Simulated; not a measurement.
# interstitial Li in Zn: molecular dynamics, part 2 of 2

Purpose: to see whether the interstitial stays in its void or moves on. The start is relaxed first. Runs: 100 steps of 1.5 fs under a Langevin thermostat at 1500 K; 110 steps of 1 fs under a Langevin thermostat at 2100 K. The host cell (hcp) has 12 atoms; the extra atom is the last.

DFT PBEsol, plane waves, PAW, scalar-relativistic, no spin polarisation.

## 7. Snapshots as a file

Positions (Å) and forces (eV/Å):

```xyz
13
Lattice="5.320 0.000 0.000 -3.990 6.911 0.000 0.000 0.000 4.937" Properties=species:S:1:pos:R:3:forces:R:3 pbc="T T T" time_fs=18.0 T=2173 dE=0.1265
Zn   -0.467   -0.322   -0.486    0.041   -0.098   -0.387
Zn   -0.001    1.147    1.399   -0.119    0.400    0.112
Zn   -1.751    2.616    0.031    0.505    0.066   -0.214
Zn   -0.792    3.557    2.418   -0.076   -0.122    0.081
Zn   -2.403    5.083    0.869   -0.162   -0.327    0.013
Zn   -2.452    6.605    2.823   -0.159   -0.328    0.105
Zn    2.356    0.457    0.362    0.220   -0.158    0.037
Zn    3.270    1.303    2.877    0.362    0.136   -0.129
Zn    0.797    1.972   -1.065   -0.130    0.200   -0.116
Zn    2.172    4.285    3.503   -0.176   -0.021   -0.038
Zn   -0.058    4.359   -0.089    0.190    0.017   -0.129
Zn    0.265    5.820    1.985   -0.088   -0.111    0.219
Li    1.688    2.875    1.355   -0.407    0.346    0.446
13
Lattice="5.320 0.000 0.000 -3.990 6.911 0.000 0.000 0.000 4.937" Properties=species:S:1:pos:R:3:forces:R:3 pbc="T T T" time_fs=37.5 T=2372 dE=0.2464
Zn   -0.369   -0.338   -0.499   -0.233   -0.234   -0.228
Zn   -0.065    1.157    1.394   -0.294    0.004    0.140
Zn   -1.770    2.644    0.041    0.103   -0.149    0.046
Zn   -0.815    3.586    2.405   -0.291   -0.392    0.296
Zn   -2.364    5.086    0.839   -0.458   -0.519    0.207
Zn   -2.474    6.629    2.853   -0.281   -0.726   -0.295
Zn    2.391    0.407    0.388    0.245    0.335    0.022
Zn    3.241    1.251    2.917    0.644    0.482   -0.186
Zn    0.785    1.990   -1.084   -0.155    0.114    0.010
Zn    2.205    4.220    3.478   -0.265    0.237   -0.037
Zn   -0.058    4.361   -0.076    0.208    0.093   -0.562
Zn    0.293    5.758    1.943    0.082    0.296    0.430
Li    1.430    2.895    1.361    0.694    0.459    0.156
13
Lattice="5.320 0.000 0.000 -3.990 6.911 0.000 0.000 0.000 4.937" Properties=species:S:1:pos:R:3:forces:R:3 pbc="T T T" time_fs=57.0 T=1938 dE=0.4524
Zn   -0.301   -0.366   -0.478   -0.457   -0.480   -0.418
Zn   -0.049    1.153    1.332   -0.394    0.406    0.576
Zn   -1.791    2.609   -0.008    0.723   -0.051    0.010
Zn   -0.846    3.584    2.462   -0.033   -0.389   -0.007
Zn   -2.362    5.040    0.865   -0.282   -0.535    0.244
Zn   -2.467    6.604    2.820   -0.242   -0.824   -0.334
Zn    2.398    0.341    0.377    0.374    0.425   -0.050
Zn    3.177    1.292    2.927    0.959    0.244   -0.602
Zn    0.800    1.917   -1.131   -0.347    0.317   -0.143
Zn    2.121    4.251    3.544   -0.107    0.031   -0.452
Zn   -0.046    4.298   -0.054    0.056    0.248   -0.400
Zn    0.295    5.771    1.913   -0.029    0.161    0.562
Li    1.594    2.837    1.139   -0.223    0.447    1.014
13
Lattice="5.320 0.000 0.000 -3.990 6.911 0.000 0.000 0.000 4.937" Properties=species:S:1:pos:R:3:forces:R:3 pbc="T T T" time_fs=75.0 T=1593 dE=0.6278
Zn   -0.266   -0.372   -0.411   -0.460   -0.817   -1.087
Zn   -0.079    1.081    1.334   -0.211    1.070    0.977
Zn   -1.744    2.648    0.001    0.170   -0.325    0.110
Zn   -0.824    3.635    2.462   -0.175   -0.558    0.080
Zn   -2.399    5.049    0.868   -0.185   -0.693    0.481
Zn   -2.376    6.639    2.852   -0.853   -1.562   -0.326
Zn    2.378    0.323    0.388    0.595    0.699   -0.130
Zn    3.180    1.310    2.896    1.364    0.887   -0.292
Zn    0.792    1.861   -1.094   -0.334    0.670   -0.194
Zn    2.109    4.262    3.585    0.043   -0.031   -0.720
Zn   -0.010    4.299   -0.057   -0.041    0.368   -0.180
Zn    0.289    5.814    1.953   -0.107   -0.185    0.593
Li    1.528    2.799    1.233    0.194    0.477    0.687
13
Lattice="5.320 0.000 0.000 -3.990 6.911 0.000 0.000 0.000 4.937" Properties=species:S:1:pos:R:3:forces:R:3 pbc="T T T" time_fs=93.0 T=1638 dE=0.7360
Zn   -0.234   -0.370   -0.396   -0.498   -0.756   -1.169
Zn   -0.030    1.110    1.320   -0.549    1.030    1.001
Zn   -1.774    2.663   -0.064    0.461   -0.349    0.477
Zn   -0.863    3.669    2.493   -0.010   -0.548   -0.063
Zn   -2.440    5.024    0.830    0.058   -0.281    0.829
Zn   -2.358    6.633    2.791   -1.004   -1.545   -0.215
Zn    2.345    0.363    0.352    0.639    0.297   -0.020
Zn    3.195    1.286    2.951    1.569    0.715   -0.625
Zn    0.820    1.911   -1.146   -0.477    0.475   -0.067
Zn    2.148    4.267    3.621   -0.433    0.117   -1.102
Zn   -0.036    4.305   -0.001    0.214    0.390   -0.237
Zn    0.293    5.846    1.994   -0.111   -0.152    0.488
Li    1.573    2.778    1.250    0.141    0.607    0.704
13
Lattice="5.320 0.000 0.000 -3.990 6.911 0.000 0.000 0.000 4.937" Properties=species:S:1:pos:R:3:forces:R:3 pbc="T T T" time_fs=112.5 T=1072 dE=0.7599
Zn   -0.290   -0.288   -0.388   -0.357   -1.260   -1.802
Zn   -0.082    1.108    1.293   -0.026    1.642    1.474
Zn   -1.766    2.683   -0.067    0.496   -0.852    0.565
Zn   -0.922    3.672    2.502    0.292   -0.350   -0.302
Zn   -2.419    4.941    0.791    0.062    0.598    1.263
Zn   -2.403    6.583    2.807   -0.368   -0.614   -0.207
Zn    2.327    0.339    0.381    0.488    0.461   -0.179
Zn    3.235    1.326    2.920    0.590   -0.095   -0.500
Zn    0.790    2.002   -1.228   -0.213   -0.040    0.161
Zn    2.206    4.259    3.634   -0.932    0.194   -1.415
Zn   -0.040    4.345   -0.039    0.363    0.401   -0.265
Zn    0.319    5.843    1.964   -0.229   -0.291    0.648
Li    1.587    2.853    1.267   -0.165    0.207    0.558
13
Lattice="5.320 0.000 0.000 -3.990 6.911 0.000 0.000 0.000 4.937" Properties=species:S:1:pos:R:3:forces:R:3 pbc="T T T" time_fs=132.0 T=1593 dE=0.7629
Zn   -0.279   -0.233   -0.406   -0.456   -1.369   -1.433
Zn   -0.053    1.135    1.322    0.115    1.438    1.228
Zn   -1.752    2.641   -0.063    0.257   -0.495    0.376
Zn   -0.845    3.730    2.473   -0.124   -0.529   -0.108
Zn   -2.332    4.964    0.701    0.008    0.347    1.317
Zn   -2.374    6.527    2.816   -0.315   -0.526   -0.287
Zn    2.346    0.330    0.391    0.483    0.750   -0.178
Zn    3.269    1.255    2.906    0.462    0.323   -0.390
Zn    0.751    1.947   -1.255    0.098    0.237    0.101
Zn    2.176    4.276    3.602   -0.649   -0.314   -1.394
Zn    0.016    4.316   -0.069   -0.028    0.689   -0.315
Zn    0.392    5.872    1.975   -0.246   -0.477    0.405
Li    1.483    2.982    1.208    0.395   -0.073    0.677
13
Lattice="5.320 0.000 0.000 -3.990 6.911 0.000 0.000 0.000 4.937" Properties=species:S:1:pos:R:3:forces:R:3 pbc="T T T" time_fs=150.0 T=1661 dE=1.2215
Zn   -0.298   -0.153   -0.370   -0.506   -2.040   -1.988
Zn   -0.104    1.154    1.338    0.059    1.378    1.735
Zn   -1.790    2.633   -0.113    0.085    0.048    0.781
Zn   -0.809    3.765    2.446   -0.574   -0.786    0.455
Zn   -2.307    4.989    0.719   -0.429   -0.146    0.528
Zn   -2.343    6.496    2.826   -0.393   -0.414   -0.205
Zn    2.323    0.364    0.396    0.453    0.704   -0.058
Zn    3.248    1.272    2.920    0.443    0.149   -0.706
Zn    0.783    1.916   -1.269    0.035    0.466    0.111
Zn    2.148    4.275    3.501   -0.496   -0.231   -0.495
Zn    0.044    4.290   -0.005   -0.499    1.177   -1.323
Zn    0.395    5.821    1.970    0.003    0.138    0.445
Li    1.211    3.050    1.251    1.820   -0.443    0.718
```

Reading of run 1. Against a set 1500 K the second half averages 1474 K with a spread of 291 K (in equilibrium 13 atoms would scatter by about 340 K, over a far longer run). A friction of 0.5 per fs wipes out velocities within 2 fs: the temperature is held, but the motion is overdamped and says nothing of rates. No atom gets farther than 0.54 Å from its start, with the drift of the whole removed, against a typical distance of 2.5 Å between sites at the start. The interstitial Li13 strays up to 0.54 Å from where this run began and ends 0.50 Å from it (the host's drift taken out), so it has kept its site.

## 8. Run 2

110 steps of 1 fs under a Langevin thermostat at 2100 K, starting from the last frame of an earlier run, with new velocities.

File input.yaml:

```yaml
accuracy: low
crystal:
  lattice:
    - [5.32, 0.0, 0.0]
    - [-3.99, 6.910883, 0.0]
    - [0.0, 0.0, 4.93696]
  atoms:
    - { symbol: Zn, position: [-0.07259199, -0.02220943, -0.07488058] }
    - { symbol: Zn, position: [0.10556127, 0.16694247, 0.27100141] }
    - { symbol: Zn, position: [-0.05069903, 0.38099831, -0.0228206] }
    - { symbol: Zn, position: [0.25652389, 0.54476528, 0.49541732] }
    - { symbol: Zn, position: [0.10765341, 0.72183242, 0.14559194] }
    - { symbol: Zn, position: [0.26449889, 0.9399943, 0.57248489] }
    - { symbol: Zn, position: [0.47612078, 0.05268657, 0.08020412] }
    - { symbol: Zn, position: [0.74847614, 0.18401304, 0.59151741] }
    - { symbol: Zn, position: [0.35504759, 0.2772652, -0.25695077] }
    - { symbol: Zn, position: [0.86771118, 0.61864645, 0.70917225] }
    - { symbol: Zn, position: [0.473755, 0.62074901, -0.00105688] }
    - { symbol: Zn, position: [0.70601023, 0.84223989, 0.39909692] }
    - { symbol: Li, position: [0.55864097, 0.44131814, 0.25331144] }
basis:
  ecutwfc: 420.0
kpoints:
  mp_grid: { grid: [2, 2, 2] }
hamiltonian:
  xc: pbesol
scf:
  occupations: { method: fermi_dirac, width: 0.05 }
  lower_state_search: "off"
md:
  timestep: 1
  n_steps: 110
  ensemble: nvt_langevin
  temperature: 2100.0
  initial_velocities: maxwell_boltzmann
  seed: 788860
  friction: 0.02
```

Command:

```console
$ dft run input.yaml --threads 1 --pin off --max-ram 3072MiB --backend cpu --events-out ev --progress --plain --runs-dir out
```

What it wrote, cut to the lines that bear on the results:

```text
Warning: md: disabling space-group detection — thermal motion breaks the input geometry's symmetry, so no spatial operation reduces the k-mesh or symmetrises the density; time reversal is kept, so that k and −k are solved as one point where they differ and the mesh holds both, and exact [...]
Warning: RAYON_NUM_THREADS=1 ignored (pool sized by the plan → 1); use --threads N
[...]
Pseudopotentials: kind: paw
Pseudopotential: Zn, paw, valence charge 12, recommended cutoff 420 eV (normal), Zn.paw
Pseudopotential: Li, paw, valence charge 3, recommended cutoff 420 eV (normal), Li.paw
[...]
md step     4: t =     4.00 fs  T =  1911.7 K  F+E_penalty+E_count = -39573.17008516 eV  E_kin = 3.212321 eV  (8 SCF iters)
[...]
md step     6: t =     6.00 fs  T =  1947.8 K  F+E_penalty+E_count = -39573.24061514 eV  E_kin = 3.273032 eV  (6 SCF iters)
[...]
md step     8: t =     8.00 fs  T =  1891.5 K  F+E_penalty+E_count = -39573.30493576 eV  E_kin = 3.178460 eV  (6 SCF iters)
md step     9: t =     9.00 fs  T =  1796.3 K  F+E_penalty+E_count = -39573.33851080 eV  E_kin = 3.018521 eV  (6 SCF iters)
md step    10: t =    10.00 fs  T =  1669.3 K  F+E_penalty+E_count = -39573.36587044 eV  E_kin = 2.805041 eV  (8 SCF iters)
```

## 9. The log goes on: dynamics from the last frame of the run before

The log, continued, cut to the lines that bear on the results:

```text
md step    11: t =    11.00 fs  T =  1738.9 K  F+E_penalty+E_count = -39573.38632565 eV  E_kin = 2.921974 eV  (6 SCF iters)
[...]
md step    28: t =    28.00 fs  T =  1910.5 K  F+E_penalty+E_count = -39573.48036509 eV  E_kin = 3.210374 eV  (6 SCF iters)
[...]
md step    45: t =    45.00 fs  T =  1325.4 K  F+E_penalty+E_count = -39572.51162374 eV  E_kin = 2.227168 eV  (5 SCF iters)
[...]
  atom   3  Zn    -0.07326798    -0.97624982    -0.23677629
  atom   4  Zn    -0.04111420     0.03336791    -0.92104999
  atom   5  Zn     0.51213857     0.25820934     0.54282717
  atom   6  Zn     0.57090654    -0.97014983     0.49385736
  atom   7  Zn     0.47440430    -1.32399473     0.53105760
  atom   8  Zn    -1.13388501     1.61195531     0.57044104
[...]
--- MD trajectory: 110 steps, t = 0.0 → 110.0 fs ---
  final state: T = 1999.3 K   F+E_penalty+E_count = -39572.64884373 eV   E_kin = 3.359660 eV
```

Run time: 13 min. Hardware: 1 thread of Arm Neoverse V1, shared host; peak memory 0.62 GiB.

## 10. Frames and traces

One step in 8; energies are changes from step 0; msd is the mean square displacement from the start, the centre of mass held:

```tsv
time (fs)	T (K)	potential energy change (meV/atom)	msd Li (Å²)	msd Zn (Å²)
0.0	1938	0.0	0.000	0.000
8.0	1892	-19.2	0.089	0.004
16.0	1563	-30.9	0.384	0.013
24.0	1886	-39.7	0.654	0.027
32.0	1656	-17.8	1.034	0.044
40.0	1647	20.9	1.395	0.065
48.0	1282	52.0	1.514	0.087
56.0	1260	70.1	1.322	0.106
64.0	1133	83.5	1.019	0.125
72.0	1046	95.3	0.997	0.140
80.0	1612	83.2	0.878	0.144
88.0	1614	70.7	0.720	0.143
96.0	1894	50.6	0.657	0.142
104.0	1697	33.5	0.635	0.142
110.0	1999	31.3	0.563	0.142
```

time (fs), T (K) and a bar:
```
      0.0       1938 ##########################
      5.0       1861 ########################
     10.0       1669 ##################
     14.0       1572 ###############
     19.0       1810 ######################
     24.0       1886 #########################
     29.0       1863 ########################
     33.0       1712 ####################
     38.0       1575 ###############
     43.0       1574 ###############
     48.0       1282 #######
     53.0       1139 ###
     57.0       1278 #######
     62.0       1096 #
     67.0       1317 ########
     72.0       1046 
     77.0       1379 ##########
     81.0       1538 ##############
     86.0       1528 ##############
     91.0       1651 ##################
     96.0       1894 #########################
    100.0       2070 ##############################
    105.0       1769 #####################
    110.0       1999 ############################
```

## 11. Frames from the trajectory

Extended XYZ, with forces in eV/Å:

```xyz
13
Lattice="5.320 0.000 0.000 -3.990 6.911 0.000 0.000 0.000 4.937" Properties=species:S:1:pos:R:3:forces:R:3 pbc="T T T" time_fs=14.0 T=1572 dE=-0.3733
Zn   -0.342   -0.158   -0.460   -0.764   -2.126   -1.615
Zn   -0.039    1.121    1.265    0.268    1.493    1.885
Zn   -1.639    2.621   -0.028   -0.617   -0.150    0.140
Zn   -0.807    3.817    2.551   -0.493   -1.159   -0.062
Zn   -2.369    5.078    0.684   -0.306   -0.747    0.659
Zn   -2.381    6.579    2.793   -0.511   -0.662   -0.232
Zn    2.267    0.387    0.325    0.800    0.897   -0.077
Zn    3.332    1.205    2.858    0.543    0.680   -0.108
Zn    0.745    1.952   -1.218    0.153    0.429    0.147
Zn    2.137    4.274    3.482   -0.322    0.006    0.006
Zn    0.022    4.319    0.013    0.606    0.583   -0.177
Zn    0.334    5.790    2.020    0.352    0.638    0.043
Li    1.616    2.891    1.574    0.290    0.116   -0.609
13
Lattice="5.320 0.000 0.000 -3.990 6.911 0.000 0.000 0.000 4.937" Properties=species:S:1:pos:R:3:forces:R:3 pbc="T T T" time_fs=28.0 T=1911 dE=-0.4252
Zn   -0.446   -0.232   -0.574   -0.172   -0.876   -0.402
Zn    0.063    1.108    1.286    0.130    0.752    0.871
Zn   -1.508    2.558    0.051   -0.347    0.248   -0.263
Zn   -0.826    3.837    2.614   -0.391   -1.343   -0.189
Zn   -2.419    5.122    0.713   -0.130   -0.622    0.134
Zn   -2.410    6.610    2.734   -0.154   -0.269    0.277
Zn    2.291    0.471    0.313    0.642    0.297   -0.265
Zn    3.397    1.238    2.882    0.266    0.261   -0.165
Zn    0.642    2.032   -1.198    0.679   -0.022   -0.109
Zn    2.163    4.248    3.436   -0.456    0.154    0.389
Zn    0.041    4.397    0.031    0.378   -0.024   -0.259
Zn    0.280    5.729    2.001    0.619    1.397    0.064
Li    2.055    2.830    1.511   -1.064    0.048   -0.083
13
Lattice="5.320 0.000 0.000 -3.990 6.911 0.000 0.000 0.000 4.937" Properties=species:S:1:pos:R:3:forces:R:3 pbc="T T T" time_fs=41.0 T=1522 dE=0.3345
Zn   -0.598   -0.283   -0.648    0.708   -0.366    0.034
Zn    0.125    1.133    1.320   -0.178    0.663   -0.007
Zn   -1.462    2.539    0.039    0.090    0.693   -0.164
Zn   -0.799    3.840    2.674   -0.402   -1.058   -0.364
Zn   -2.496    5.191    0.755   -0.034   -0.778   -0.431
Zn   -2.436    6.657    2.648    0.130   -0.084    1.060
Zn    2.368    0.537    0.285    0.067   -0.119   -0.118
Zn    3.454    1.260    2.983   -0.150   -0.038   -0.919
Zn    0.587    2.121   -1.236    1.240   -0.682    0.113
Zn    2.200    4.226    3.419   -0.571    0.508    0.630
Zn    0.066    4.438    0.045    0.073   -0.929   -0.580
Zn    0.214    5.708    1.914    0.730    2.068    0.612
Li    2.329    2.804    1.552   -1.704    0.123    0.133
13
Lattice="5.320 0.000 0.000 -3.990 6.911 0.000 0.000 0.000 4.937" Properties=species:S:1:pos:R:3:forces:R:3 pbc="T T T" time_fs=55.0 T=1209 dE=0.8844
Zn   -0.675   -0.352   -0.734    1.146   -0.461    0.389
Zn    0.165    1.195    1.350   -0.719    0.903   -1.030
Zn   -1.457    2.547   -0.029    0.081    1.139    0.866
Zn   -0.807    3.817    2.732   -0.006   -0.226   -0.899
Zn   -2.572    5.278    0.735    0.088   -0.833   -0.728
Zn   -2.481    6.736    2.562    0.753   -0.338    1.741
Zn    2.416    0.620    0.251   -0.339   -0.433    0.148
Zn    3.554    1.270    3.044   -0.968   -0.035   -2.170
Zn    0.617    2.133   -1.305    1.386   -0.775    0.617
Zn    2.223    4.204    3.391   -0.712    1.069    1.092
Zn    0.087    4.420    0.038    0.040   -1.429   -0.628
Zn    0.153    5.739    1.811    0.397    1.914    1.127
Li    2.300    2.922    1.586   -1.147   -0.496   -0.525
13
Lattice="5.320 0.000 0.000 -3.990 6.911 0.000 0.000 0.000 4.937" Properties=species:S:1:pos:R:3:forces:R:3 pbc="T T T" time_fs=69.0 T=1087 dE=1.2228
Zn   -0.750   -0.433   -0.748    1.356   -0.194    0.347
Zn    0.211    1.295    1.341   -1.528    1.124   -1.529
Zn   -1.420    2.615   -0.113   -0.771    0.734    1.803
Zn   -0.810    3.786    2.740    0.096    0.216   -1.782
Zn   -2.642    5.290    0.682    0.220   -0.937   -0.720
Zn   -2.582    6.752    2.462    1.202   -0.691    2.412
Zn    2.423    0.664    0.254   -0.189   -0.522   -0.014
Zn    3.626    1.237    3.074   -1.403   -0.001   -2.685
Zn    0.646    2.139   -1.308    1.481   -1.047    0.716
Zn    2.243    4.160    3.382   -0.650    1.203    0.783
Zn    0.090    4.386   -0.047    0.306   -1.032    0.473
Zn    0.111    5.790    1.759    0.145    1.199    0.808
Li    2.093    2.850    1.548   -0.265   -0.053   -0.613
13
Lattice="5.320 0.000 0.000 -3.990 6.911 0.000 0.000 0.000 4.937" Properties=species:S:1:pos:R:3:forces:R:3 pbc="T T T" time_fs=82.0 T=1478 dE=1.0456
Zn   -0.760   -0.423   -0.757    1.283    0.157    0.522
Zn    0.130    1.373    1.337   -1.510    0.817   -1.431
Zn   -1.467    2.753   -0.102   -0.989   -0.369    1.137
Zn   -0.757    3.725    2.753   -0.166    0.610   -2.518
Zn   -2.696    5.301    0.588    0.357   -0.668   -0.248
Zn   -2.595    6.785    2.367    0.989   -0.767    2.340
Zn    2.395    0.751    0.261    0.092   -0.815   -0.385
Zn    3.606    1.200    3.002   -1.313    0.763   -1.462
Zn    0.698    2.161   -1.276    1.150   -1.462    0.762
Zn    2.272    4.171    3.379   -0.526    1.057   -0.018
Zn    0.126    4.383   -0.103    0.576   -0.358    1.241
Zn    0.086    5.860    1.784   -0.007    0.368    0.169
Li    1.965    2.790    1.478    0.064    0.669   -0.110
13
Lattice="5.320 0.000 0.000 -3.990 6.911 0.000 0.000 0.000 4.937" Properties=species:S:1:pos:R:3:forces:R:3 pbc="T T T" time_fs=96.0 T=1894 dE=0.6579
Zn   -0.714   -0.414   -0.765    0.950    0.894    0.479
Zn   -0.039    1.389    1.373   -0.734    0.685   -1.743
Zn   -1.534    2.901   -0.050   -0.627   -0.735    0.388
Zn   -0.691    3.670    2.698   -0.374    0.647   -2.049
Zn   -2.721    5.364    0.488    0.506   -0.252    0.492
Zn   -2.653    6.837    2.381    0.842   -1.042    1.620
Zn    2.398    0.799    0.259    0.165   -1.020   -0.377
Zn    3.506    1.165    2.913   -1.294    1.198   -0.010
Zn    0.732    2.121   -1.260    0.786   -1.120    0.827
Zn    2.302    4.213    3.363   -0.433    0.627   -0.731
Zn    0.192    4.391   -0.115    0.380   -0.396    1.141
Zn    0.031    5.931    1.840    0.004   -0.409   -0.490
Li    1.864    2.794    1.349   -0.172    0.924    0.452
13
Lattice="5.320 0.000 0.000 -3.990 6.911 0.000 0.000 0.000 4.937" Properties=species:S:1:pos:R:3:forces:R:3 pbc="T T T" time_fs=110.0 T=1999 dE=0.4063
Zn   -0.688   -0.436   -0.782    0.611    1.114    0.661
Zn   -0.196    1.346    1.380    0.503    0.751   -1.568
Zn   -1.604    3.002   -0.036   -0.073   -0.976   -0.237
Zn   -0.692    3.646    2.576   -0.041    0.033   -0.921
Zn   -2.680    5.381    0.461    0.512    0.258    0.543
Zn   -2.724    6.827    2.513    0.571   -0.970    0.494
Zn    2.329    0.875    0.252    0.474   -1.324    0.531
Zn    3.391    1.107    2.880   -1.134    1.612    0.570
Zn    0.848    2.044   -1.165   -0.508    0.140   -0.213
Zn    2.287    4.221    3.297   -0.290    0.699   -0.370
Zn    0.225    4.350   -0.131    0.225   -0.236    0.697
Zn   -0.039    5.955    1.849    0.072   -0.803   -0.866
Li    1.887    3.091    1.253   -0.922   -0.298    0.679
```

On run 2: Against a set 2100 K the second half averages 1525 K, going from 1209 to 1999 K over that half; 68 meV/atom has gone into potential energy, and a thermostat that acts over some 50 fs has not made it up in 110 fs. The atom that moves most swings out by 1.23 Å (the median distance to the nearest neighbour, bonds to H left out, is 2.36 Å), and none ends a neighbour distance from its start. The interstitial Li13 strays up to 1.24 Å from where this run began and ends 0.76 Å from it (the host's drift taken out).

## 12. Summary of results

The summary covers parts 1 to 2.

```
                                    quantity                                        value
                     relaxation of the start                     14 moves, 3.800 eV lower
                               run 1: length                          100 steps of 1.5 fs
     run 1: temperature, first and last step                              1385 and 1661 K
             run 1: temperature, second half              mean 1474 K, from 843 to 2277 K
        run 1: potential energy, second half      +60 meV/atom from this run's first step
run 1: mean square displacement, second half  Li 0.107, Zn 0.018 Å², under heavy friction
                               run 2: length                            110 steps of 1 fs
     run 2: temperature, first and last step                              1938 and 1999 K
             run 2: temperature, second half             mean 1525 K, from 1030 to 2156 K
        run 2: potential energy, second half      +68 meV/atom from this run's first step
run 2: mean square displacement, second half                        Li 0.852, Zn 0.136 Å²
```

Mean temperatures of the second halves: 1474 K, 1525 K. In the last run: the interstitial Li13 strays up to 1.24 Å from where this run began and ends 0.76 Å from it (the host's drift taken out). 110 fs on 13 atoms is far too short and small for converged averages. Accuracy level and mesh were kept low to afford the steps.
